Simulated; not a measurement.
**HfMo2: a trial structure relaxed**

Where does HfMo2 go from the start given, cadmium chloride type (R-3m, No. 166)?

Computed with an electronic-structure code (DFT PBE, scalar-relativistic, plane waves, PAW, unless a step's input says otherwise).

### Step 1. Starting point

The structure is trigonal, space group R-3m (No. 166). The conventional cell has a = 3.474 Å, b = 3.474 Å, c = 15.738 Å, α = 90.00°, β = 90.00°, γ = 120.00°. Around Hf (site symmetry -3m) lie 6 Mo at 2.40 Å. Mo (site symmetry 3m) is surrounded by 3 Hf at 2.40 Å.

As a file:

```xyz
3
Lattice="1.7369 1.0028 5.2459 -1.7369 1.0028 5.2459 0.0000 -2.0056 5.2459" Properties=species:S:1:pos:R:3 pbc="T T T"
Hf    0.0000    0.0000    0.0000
Mo    0.0000    0.0000   11.8033
Mo    0.0000    0.0000    3.9344
```

### Step 2. Probe: one point at the start

Input file input.yaml:

```yaml
crystal:
  lattice:
    - [1.7369036392, 1.0028017836, 5.2458933126]
    - [-1.7369036392, 1.0028017836, 5.2458933126]
    - [0.0, -2.0056035673, 5.2458933126]
  atoms:
    - { symbol: Hf, position: [0.0, 0.0, 0.0] }
    - { symbol: Mo, position: [0.75, 0.75, 0.75] }
    - { symbol: Mo, position: [0.25, 0.25, 0.25] }
basis:
  ecutwfc: 420
kpoints:
  mp_grid: { grid: [6, 6, 6] }
hamiltonian:
  xc: pbe
scf:
  occupations: { method: gaussian, width: 0.1 }
  lower_state_search: "off"
output:
  forces: true
  stress: true
  eigenvalues: true
```

On the command line:

```console
dft run input.yaml --threads 1 --pin off --max-ram 2560MiB --backend cpu --events-out ev --progress --plain --runs-dir out
```

Output, shortened:

```text
Warning: RAYON_NUM_THREADS=1 ignored (pool sized by the plan → 1); use --threads N
[...]
Pseudopotentials: kind: paw
Pseudopotential: Hf, paw, valence charge 26, recommended cutoff 420 eV (normal), Hf.paw
Pseudopotential: Mo, paw, valence charge 14, recommended cutoff 420 eV (normal), Mo.paw
Functional definition: PBE
[...]
Crystal: 3 atoms, lattice volume = 54.823 Å³
Basis set: ecut = 420 eV, 1073 PW (Γ), FFT grids on a1−a3, a2−a3, a3, exchange–correlation on 48×48×80 points (8 copies of the dense FFT grid, shifted against one another)
Bands: 33, of which v1, the nominal top of the filled ones, is band 27 counted from 1 (26 counted from 0)
Symmetry: 12 space group operations
[...]
SCF converged after 8 iterations
Free energy (F): -25626.406986 eV
[...]
E sigma→0 (E₀):  -25626.396271 eV
Entropy (-TS):   -0.021430 eV (-7.143 meV/atom)
Fermi energy:    19.306118 eV
[...]
--- Forces (eV/Å), atoms counted from 1 ---
  atom   1  Hf    -0.00000000    -0.00000000    -0.00000000
  atom   2  Mo     0.00000000    -0.00000000     6.26758277
  atom   3  Mo     0.00000000     0.00000000    -6.26758277
[...]
--- Stress (GPa, compression-positive) ---
       33.522144       0.000000      -0.000000
        0.000000      33.522144       0.000000
        0.000000       0.000000      27.721286
  P = ⅓ Tr σ = 31.5885 GPa (315.885 kbar)
--- Band table (eV; the first three rows and the last of 32) ---
[...]
```

Wall time 3.5 s (1 thread of Intel Xeon Platinum 8375C at 2.90GHz (Ice Lake), shared host); peak memory 0.42 GiB.

The probe gives pressure 31.6 GPa, largest force 6.27 eV/Å, gap on this mesh none (metal). With stress or forces this large, a rough relaxation on a coarse mesh goes ahead of the careful one.

(Continued in part 2 of 3.)
